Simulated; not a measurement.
# 4 CH3Cl + 4 H2O in a periodic box: molecular dynamics, part 2 of 3

The plan is to see how the packed molecules move, order and perhaps react. The start is relaxed first. Runs: 220 steps of 0.75 fs under a Langevin thermostat at 350 K; 200 steps of 0.5 fs under a Langevin thermostat and barostat at 350 K and 5 GPa. The molecules were packed at random to 0.932 g/cm³.

DFT PBE+D3(BJ), plane waves, PAW, scalar-relativistic, no spin polarisation. The steps go on from the part before.

### 6 The trajectory

One step in 9; energies are changes from step 0; msd is the mean square displacement from the start, the centre of mass held:

```
time (fs)  T (K)  potential energy change (meV/atom)  msd H (Å²)  msd O (Å²)  msd Cl (Å²)  msd C (Å²)
      0.0    339                                 0.0       0.000       0.000        0.000       0.000
      6.8    240                                21.7       0.027       0.002        0.001       0.001
     13.5    282                                21.2       0.059       0.008        0.003       0.005
     20.2    302                                23.6       0.098       0.014        0.008       0.010
     27.0    230                                32.2       0.137       0.018        0.014       0.013
     33.8    290                                25.8       0.166       0.023        0.020       0.020
     40.5    304                                24.2       0.202       0.029        0.029       0.027
     47.2    308                                25.4       0.240       0.034        0.039       0.031
     54.0    299                                27.0       0.273       0.045        0.049       0.036
     60.8    224                                33.0       0.300       0.059        0.058       0.036
     67.5    356                                25.4       0.339       0.078        0.063       0.035
     74.2    365                                29.5       0.370       0.107        0.070       0.040
     81.0    324                                34.4       0.424       0.140        0.075       0.045
     87.8    324                                32.0       0.482       0.175        0.077       0.048
     94.5    377                                35.0       0.551       0.208        0.082       0.047
    101.2    361                                34.2       0.596       0.238        0.091       0.053
    108.0    333                                45.3       0.640       0.261        0.102       0.062
    114.8    373                                39.4       0.703       0.285        0.110       0.075
    121.5    328                                37.5       0.748       0.296        0.116       0.104
    128.2    266                                44.1       0.812       0.313        0.124       0.127
    135.0    297                                42.3       0.869       0.330        0.140       0.141
    141.8    355                                39.4       0.907       0.335        0.161       0.142
    148.5    307                                41.8       0.933       0.339        0.180       0.134
    155.2    312                                40.8       0.953       0.345        0.188       0.133
    162.0    356                                40.8       0.981       0.329        0.192       0.159
    165.0    440                                32.5       0.972       0.322        0.193       0.174
```

time (fs), T (K) and a bar:
```
      0.0        339 ################
      7.5        235 #
     14.2        263 #####
     21.8        280 ########
     28.5        225 
     36.0        297 ##########
     42.8        261 #####
     50.2        357 ##################
     57.8        231 #
     64.5        285 ########
     72.0        367 ####################
     78.8        298 ##########
     86.2        328 ##############
     93.0        395 ########################
    100.5        353 ##################
    107.2        336 ###############
    114.8        373 #####################
    122.2        326 ##############
    129.0        260 #####
    136.5        327 ##############
    143.2        298 ##########
    150.8        340 ################
    157.5        301 ###########
    165.0        440 ##############################
```

Pair distribution over the second half of the run:

```
r (Å)  g H–H  g C–H  g Cl–H
 0.68   0.00   0.00    0.00
 0.84   0.00   0.00    0.00
 1.00   0.00  13.35    0.00
 1.16   0.00  17.25    0.00
 1.32   0.08   0.00    0.00
 1.48   1.31   0.00    0.00
 1.64   1.49   0.00    0.00
 1.80   3.41   0.00    0.00
 1.96   0.75   0.00    0.00
 2.12   0.39   0.00    0.42
 2.28   0.56   0.00    3.21
 2.44   0.71   0.00    3.93
 2.60   0.51   0.06    1.02
 2.76   0.76   0.27    0.64
 2.92   0.95   0.23    1.05
 3.08   1.12   0.60    0.98
 3.24   1.01   0.87    0.78
 3.40   1.06   1.29    0.67
 3.56   1.08   1.60    0.69
 3.72   1.15   1.36    0.52
 3.88   1.14   1.15    0.60
```

First peaks of g(r) (not always the tallest), and, where a minimum follows, the mean number of second-named atoms round a first-named one up to the next minimum:

```
pair  peak (Å)  height  minimum (Å)  neighbours
 H–H      1.80     3.4         2.04         1.7
 C–H      1.08    28.4         1.32         3.0
Cl–H      2.36     4.3         2.68         4.1
```

### 7 Frames from the trajectory

Extended XYZ, with forces in eV/Å:

```xyz
32
Lattice="7.873 0.000 0.000 0.000 7.873 0.000 0.000 0.000 7.873" Properties=species:S:1:pos:R:3:forces:R:3 pbc="T T T" time_fs=54.8 T=263 dE=0.9637
C     1.832    5.482    0.807    0.158   -2.114   -0.386
Cl    2.888    5.971    2.108    0.596    0.603    0.824
H     1.383    6.299    0.313   -0.372    1.291   -0.580
H     2.522    4.936    0.122   -0.826    0.139    0.116
H     1.030    4.828    1.209    0.466    0.163   -0.217
C     5.136    3.524    6.391    0.583   -1.211   -0.059
Cl    4.110    2.518    7.462   -0.180    0.330    0.297
H     5.204    4.543    6.696   -0.217    0.787    0.562
H     6.132    3.076    6.429   -0.001    0.079   -0.049
H     4.737    3.449    5.395   -0.240    0.019   -0.557
C    -0.039    0.764    2.992    1.274   -0.432    0.425
Cl    0.577    2.298    2.395    0.180    1.045   -0.574
H    -1.105    0.722    2.850   -0.482   -0.360   -0.531
H     0.613    0.010    2.476   -1.042    0.142    0.587
H     0.167    0.834    4.065    0.098   -0.544    0.078
C     5.453    7.404    6.352   -0.887   -1.579    0.404
Cl    6.334    7.100    7.854    0.569    0.059    0.190
H     5.932    8.056    5.682    1.392    0.723   -0.839
H     5.227    6.419    5.897    0.064    0.549    0.024
H     4.575    7.920    6.662   -1.097    0.168    0.166
O     2.042    6.191    5.207    0.333    0.374    1.106
H     2.663    6.422    4.500   -0.594   -0.539   -0.549
H     1.215    5.757    4.910    0.146   -0.143   -0.560
O     6.171    4.812    2.290    0.776    1.474    0.693
H     5.881    3.931    2.153   -0.599   -1.469   -0.511
H     5.843    5.374    1.578   -0.267    0.097   -0.371
O     1.309    0.822    6.057   -0.132   -1.168   -0.879
H     2.088    1.200    6.449    0.715    0.783    0.557
H     1.691   -0.034    5.666   -0.795    0.513    0.514
O     7.388    4.572    4.666    0.783    0.024    1.393
H     7.785    3.669    4.642   -0.416    0.842   -0.678
H     7.009    4.856    3.815    0.015   -0.645   -0.596
32
Lattice="7.873 0.000 0.000 0.000 7.873 0.000 0.000 0.000 7.873" Properties=species:S:1:pos:R:3:forces:R:3 pbc="T T T" time_fs=110.2 T=302 dE=1.4216
C     1.977    5.601    0.649   -2.802   -1.463    0.505
Cl    2.938    5.901    2.068    1.532    0.555    0.444
H     1.292    6.467    0.531    0.558   -0.389   -0.535
H     2.411    5.163   -0.270    0.562    0.770    0.416
H     1.355    4.766    1.095    0.018    0.655   -1.014
C     5.170    3.513    6.260    0.365   -1.422   -1.741
Cl    4.147    2.635    7.388   -0.092   -0.262    0.658
H     5.346    4.505    6.576    0.443    1.004    0.540
H     6.076    2.965    5.920   -0.077    0.220    1.086
H     4.633    3.508    5.325   -0.635    0.490   -0.469
C     0.077    0.656    2.986   -0.156   -1.237    1.170
Cl    0.395    2.284    2.484    0.875    1.153   -0.925
H    -1.000    0.665    3.023   -0.544   -0.711    0.068
H     0.462   -0.198    2.393   -0.050    0.840   -0.312
H     0.473    0.551    4.010   -0.239   -0.005   -0.202
C     5.539    7.299    6.475   -0.124   -0.607    1.287
Cl    6.472    6.933    7.985   -0.501    0.295    0.146
H     6.336    7.301    5.795    0.763    0.106   -1.584
H     4.841    6.483    6.361   -0.222   -0.261   -0.321
H     5.001    8.228    6.546   -0.065    0.588    0.256
O     2.270    6.154    5.253   -0.181   -0.179   -0.066
H     2.549    6.220    4.329    0.592    0.138   -0.427
H     1.387    5.779    5.068   -0.539   -0.081    0.452
O     5.885    4.946    2.262   -0.362    0.601   -0.254
H     5.653    4.149    1.794    0.095   -1.367   -0.107
H     5.350    5.556    1.714    0.279    0.528    0.397
O     0.831    0.481    6.037    0.392    0.356    0.035
H     1.170    1.377    6.193   -0.090    0.074    0.140
H     1.634   -0.021    5.769   -0.244   -0.332    0.121
O     7.339    4.941    4.470    1.226   -0.640    0.488
H     7.851    4.183    4.093   -0.412    0.435    0.299
H     6.678    5.080    3.773   -0.361    0.149   -0.548
32
Lattice="7.873 0.000 0.000 0.000 7.873 0.000 0.000 0.000 7.873" Properties=species:S:1:pos:R:3:forces:R:3 pbc="T T T" time_fs=165.0 T=440 dE=1.0412
C     2.035    5.638    0.464   -0.073    0.109    0.247
Cl    2.818    6.050    2.039   -0.279   -0.007    0.091
H     1.444    6.485    0.144   -0.122    0.417   -0.090
H     2.877    5.475   -0.190    0.043   -0.252   -0.491
H     1.374    4.774    0.562    0.230   -0.167    0.176
C     5.078    3.805    6.102   -0.297    1.599    1.102
Cl    4.143    2.891    7.353    0.103   -0.037   -0.325
H     5.401    4.750    6.615    0.057   -0.884   -0.316
H     5.954    3.242    5.812    0.059   -0.255   -0.282
H     4.403    4.153    5.308    0.081   -0.581   -0.113
C    -0.042    0.584    2.806   -1.424   -0.714    0.833
Cl    0.251    2.210    2.202    0.051    0.595    0.219
H    -1.136    0.330    2.770    0.771    0.524    0.161
H     0.415   -0.059    2.112    0.727   -1.002   -1.028
H     0.373    0.340    3.797   -0.090    0.753   -0.005
C     5.594    7.385    6.629    0.593    0.030    1.001
Cl    6.440    6.819    8.122    0.154    0.205   -0.585
H     6.166    7.202    5.753    0.797   -0.586   -0.691
H     4.685    6.845    6.664   -1.206   -0.306   -0.340
H     5.475    8.441    6.716   -0.403    0.902    0.263
O     2.394    6.187    5.315   -0.825   -0.382   -1.505
H     2.791    6.457    4.431   -0.653   -0.520    1.014
H     1.480    5.777    5.056    1.361    0.712    0.228
O     5.720    4.918    2.310    0.682   -1.825    1.808
H     5.065    4.219    2.508    0.431    0.041    0.081
H     5.225    5.446    1.720   -0.841    1.513   -1.371
O     0.958    0.443    6.051    0.523   -0.075    0.131
H     1.185    0.946    6.870    0.171   -0.667   -0.825
H     1.678   -0.246    5.804   -0.814    1.004    0.863
O     7.619    5.100    4.648    0.341   -1.055   -0.647
H     7.964    4.215    4.361   -0.101    0.539    0.409
H     6.977    5.229    3.913   -0.046    0.373   -0.013
```

On run 1: Against a set 350 K the second half averages 329 K with a spread of 37 K (in equilibrium 32 atoms would scatter by about 51 K, over a far longer run). Over the second half H atoms stand 0.9 Å (root mean square) from where they began, and the farthest move is 1.8 Å.

### 8 Run 2

200 steps of 0.5 fs under a Langevin thermostat and barostat at 350 K and 5 GPa, starting from the last frame of an earlier run, with new velocities.

File input.yaml:

```yaml
accuracy: low
crystal:
  lattice:
    - [7.872994, 0.0, 0.0]
    - [0.0, 7.872994, 0.0]
    - [0.0, 0.0, 7.872994]
  atoms:
    - { symbol: C, position: [0.25847941, 0.71618096, 0.05897219] }
    - { symbol: Cl, position: [0.35794496, 0.76845128, 0.25895203] }
    - { symbol: H, position: [0.18336898, 0.82364703, 0.01830911] }
    - { symbol: H, position: [0.36537187, 0.69542446, -0.02413341] }
    - { symbol: H, position: [0.17454228, 0.60642179, 0.07135629] }
    - { symbol: C, position: [0.64495144, 0.4833009, 0.77499938] }
    - { symbol: Cl, position: [0.52623356, 0.36720425, 0.93389033] }
    - { symbol: H, position: [0.68598451, 0.60337755, 0.84018604] }
    - { symbol: H, position: [0.75619183, 0.41174907, 0.73821225] }
    - { symbol: H, position: [0.55921856, 0.52750262, 0.67423754] }
    - { symbol: C, position: [-0.00530971, 0.07414416, 0.35644743] }
    - { symbol: Cl, position: [0.03181661, 0.2806716, 0.27972725] }
    - { symbol: H, position: [-0.144329, 0.0419245, 0.35176676] }
    - { symbol: H, position: [0.05265501, -0.00750317, 0.26823643] }
    - { symbol: H, position: [0.04742285, 0.04318642, 0.48222993] }
    - { symbol: C, position: [0.71046118, 0.93803571, 0.84201565] }
    - { symbol: Cl, position: [0.81803816, 0.86615446, 1.03164153] }
    - { symbol: H, position: [0.78318833, 0.91477618, 0.73075506] }
    - { symbol: H, position: [0.59510058, 0.8693694, 0.84648828] }
    - { symbol: H, position: [0.69535754, 1.07211256, 0.85308005] }
    - { symbol: O, position: [0.30412814, 0.78590771, 0.6750835] }
    - { symbol: H, position: [0.35453852, 0.82015327, 0.56276697] }
    - { symbol: H, position: [0.18801829, 0.73375452, 0.64223016] }
    - { symbol: O, position: [0.72653217, 0.62468602, 0.2934515] }
    - { symbol: H, position: [0.6433811, 0.53582779, 0.31859231] }
    - { symbol: H, position: [0.66369154, 0.69169073, 0.21842736] }
    - { symbol: O, position: [0.12163269, 0.05628798, 0.76858999] }
    - { symbol: H, position: [0.15057038, 0.12017374, 0.87265806] }
    - { symbol: H, position: [0.21318928, -0.03121549, 0.7371753] }
    - { symbol: O, position: [0.96776321, 0.64782438, 0.59035543] }
    - { symbol: H, position: [1.01155729, 0.53538575, 0.55397197] }
    - { symbol: H, position: [0.8862274, 0.66413108, 0.49695846] }
basis:
  ecutwfc: 420.0
kpoints:
  mp_grid: { grid: [1, 1, 1] }
hamiltonian:
  xc: pbe
  dispersion: d3bj
scf:
  occupations: { method: fermi_dirac, width: 0.05 }
  lower_state_search: "off"
  convergence: { dr2_threshold: 0.001 }
md:
  timestep: 0.5
  n_steps: 200
  ensemble: npt_langevin
  temperature: 350.0
  initial_velocities: maxwell_boltzmann
  seed: 732699
  friction: 0.01
  pressure: 5.0
  fix_cell: [shape]
```

The run is started by

```
$ dft run input.yaml --threads 1 --pin off --max-ram 3072MiB --backend cpu --events-out ev --progress --plain --runs-dir out
```

The log of the run, cut to the lines that bear on the results:

```text
Warning: md: disabling space-group detection — thermal motion breaks the input geometry's symmetry, so no spatial operation reduces the k-mesh or symmetrises the density; time reversal is kept, so that k and −k are solved as one point where they differ and the mesh holds both, and exact [...]
Warning: scf.convergence.dr2_threshold = 1e-3 eV is looser than this run's default, which is 1e-7 eV or tighter. The error in the forces grows as the threshold's square root, so leave the key out unless less accurate forces are enough
Warning: md.ensemble: scf.convergence.dr2_threshold = 1e-3 eV is looser than the 1.6e-7 eV advised for a trajectory that moves its cell on the stress, at its friction, temperature and timestep (5e-9 eV for each atom of the cell: 32). What an SCF threshold leaves in a stress goes as its [...]
Warning: RAYON_NUM_THREADS=1 ignored (pool sized by the plan → 1); use --threads N
[...]
md step     5: t =     2.50 fs  T =   274.3 K  F+E_penalty+E_count = -7915.42415073 eV  E_kin = 1.134758 eV  conserved = -7899.26595725 eV  P_inst = 0.5342 GPa  V = 487.4443 Å³  selection 1  (2 SCF iters)
[...]
md step    10: t =     5.00 fs  T =   268.1 K  F+E_penalty+E_count = -7915.33963867 eV  E_kin = 1.108929 eV  conserved = -7899.26568350 eV  P_inst = 0.5351 GPa  V = 485.1986 Å³  selection 1  (3 SCF iters)
[...]
md step    15: t =     7.50 fs  T =   316.7 K  F+E_penalty+E_count = -7915.54520310 eV  E_kin = 1.309979 eV  conserved = -7899.26979377 eV  P_inst = 0.9456 GPa  V = 481.4344 Å³  selection 1  (3 SCF iters)
[...]
md step    18: t =     9.00 fs  T =   288.1 K  F+E_penalty+E_count = -7915.44939772 eV  E_kin = 1.191617 eV  conserved = -7899.26633255 eV  P_inst = 1.2715 GPa  V = 478.6767 Å³  selection 1  (2 SCF iters)
md step    19: t =     9.50 fs  T =   303.2 K  F+E_penalty+E_count = -7915.44596274 eV  E_kin = 1.254270 eV  conserved = -7899.26657694 eV  P_inst = 1.3733 GPa  V = 477.6976 Å³  selection 1  (3 SCF iters)
```

### 9 The log goes on: dynamics from the last frame of the run before

Output, continued, cut to the lines that bear on the results:

```text
md step    20: t =    10.00 fs  T =   319.0 K  F+E_penalty+E_count = -7915.47325955 eV  E_kin = 1.319563 eV  conserved = -7899.26713417 eV  P_inst = 1.4478 GPa  V = 476.6692 Å³  selection 1  (3 SCF iters)
[...]
md step    34: t =    17.00 fs  T =   337.6 K  F+E_penalty+E_count = -7915.34076544 eV  E_kin = 1.396260 eV  conserved = -7899.27187120 eV  P_inst = 1.0798 GPa  V = 459.6870 Å³  selection 1  (2 SCF iters)
[...]
  conserved energy: peak-to-peak 8.925e-3 eV (2.789e-4 eV/atom) at the most on one of 7 selections of grids, which stood over 21.0 fs
  cell: V = 283.2719 Å³ at the end; means of 201 rows, the approach among them: V = 354.8467 Å³, P_inst = 5.5978 GPa
  mean static stress (GPa): xx 4.7694  yy 4.6481  zz 5.4753  yz -0.1353  xz -0.1909  xy -0.1671
  the result is of one more SCF, on plane waves selected at the last cell: its energy does not rank with the rows'
```

It took 5.2 min on 1 thread of Arm Neoverse V2, shared host; peak memory 0.53 GiB.

### 10 What the atoms did

One step in 15; energies are changes from step 0; msd is the mean square displacement from the start, the centre of mass held:

```
time (fs)  T (K)  potential energy change (meV/atom)  conserved energy change (meV/atom)  volume (Å³/atom)  pressure (GPa)  msd H (Å²)  msd C (Å²)  msd O (Å²)  msd Cl (Å²)
      0.0    339                                 0.0                                0.00             15.25             0.4       0.000       0.000       0.000        0.000
      7.5    317                                 5.4                                0.06             15.04             0.9       0.016       0.002       0.002        0.000
     15.0    273                                17.8                                0.12             14.54             1.3       0.054       0.008       0.009        0.001
     22.5    423                                 9.5                               -0.04             13.80             1.7       0.084       0.018       0.019        0.004
     30.0    442                                13.1                                0.00             12.87             1.5       0.153       0.035       0.025        0.008
     37.5    358                                32.7                                0.12             11.85             1.3       0.255       0.059       0.028        0.013
     45.0    460                                38.0                               -0.08             10.85             4.1       0.332       0.076       0.031        0.021
     52.5    520                                59.1                                0.06              9.97             6.7       0.405       0.093       0.040        0.031
     60.0    532                                83.2                                0.16              9.30             8.1       0.493       0.124       0.062        0.045
     67.5    593                                95.4                                0.06              8.85            11.4       0.630       0.170       0.104        0.065
     75.0    606                               101.2                                0.12              8.63            11.3       0.801       0.219       0.170        0.093
     82.5    565                                98.8                                0.09              8.56             8.5       0.962       0.275       0.258        0.120
     90.0    582                                93.1                                0.23              8.60             9.2       1.023       0.319       0.365        0.146
     97.5    553                                81.5                                0.24              8.77             9.2       1.106       0.344       0.468        0.180
    100.0    534                                75.8                                0.22              8.85             9.3       1.143       0.357       0.497        0.193
```

time (fs), T (K) and a bar:
```
      0.0        339 #######
      4.5        257 
      8.5        301 ####
     13.0        311 #####
     17.5        349 ########
     21.5        398 ############
     26.0        381 ###########
     30.5        427 ###############
     35.0        401 ############
     39.0        367 #########
     43.5        395 ############
     48.0        481 ###################
     52.0        520 ######################
     56.5        485 ###################
     61.0        539 ########################
     65.0        551 #########################
     69.5        586 ############################
     74.0        599 #############################
     78.5        513 ######################
     82.5        565 ##########################
     87.0        600 #############################
     91.5        608 ##############################
     95.5        580 ############################
    100.0        534 ########################
```

Pair distribution over the second half of the run:

```
r (Å)  g H–H  g C–H  g Cl–H
 0.68   0.00   0.00    0.00
 0.84   0.00   0.00    0.00
 1.00   0.00   7.98    0.00
 1.16   0.00   9.98    0.00
 1.32   0.03   0.00    0.00
 1.48   0.69   0.00    0.00
 1.64   1.36   0.00    0.00
 1.80   2.45   0.00    0.00
 1.96   0.95   0.01    0.38
 2.12   0.96   0.08    1.50
 2.28   0.90   0.35    3.24
 2.44   1.20   0.57    2.23
 2.60   0.97   0.86    0.88
 2.76   1.05   0.97    0.87
 2.92   1.16   1.35    0.57
 3.08   1.06   1.30    0.76
 3.24   0.92   1.40    0.84
 3.40   0.87   1.17    0.65
```

First peaks of g(r) (not always the tallest), and, where a minimum follows, the mean number of second-named atoms round a first-named one up to the next minimum:

```
pair  peak (Å)  height  minimum (Å)  neighbours
 H–H      1.80     2.5         2.04         2.3
 C–H      1.08    15.7         1.32         3.0
Cl–H      2.36     3.4         2.92         7.6
```

(Continued in part 3 of 3.)
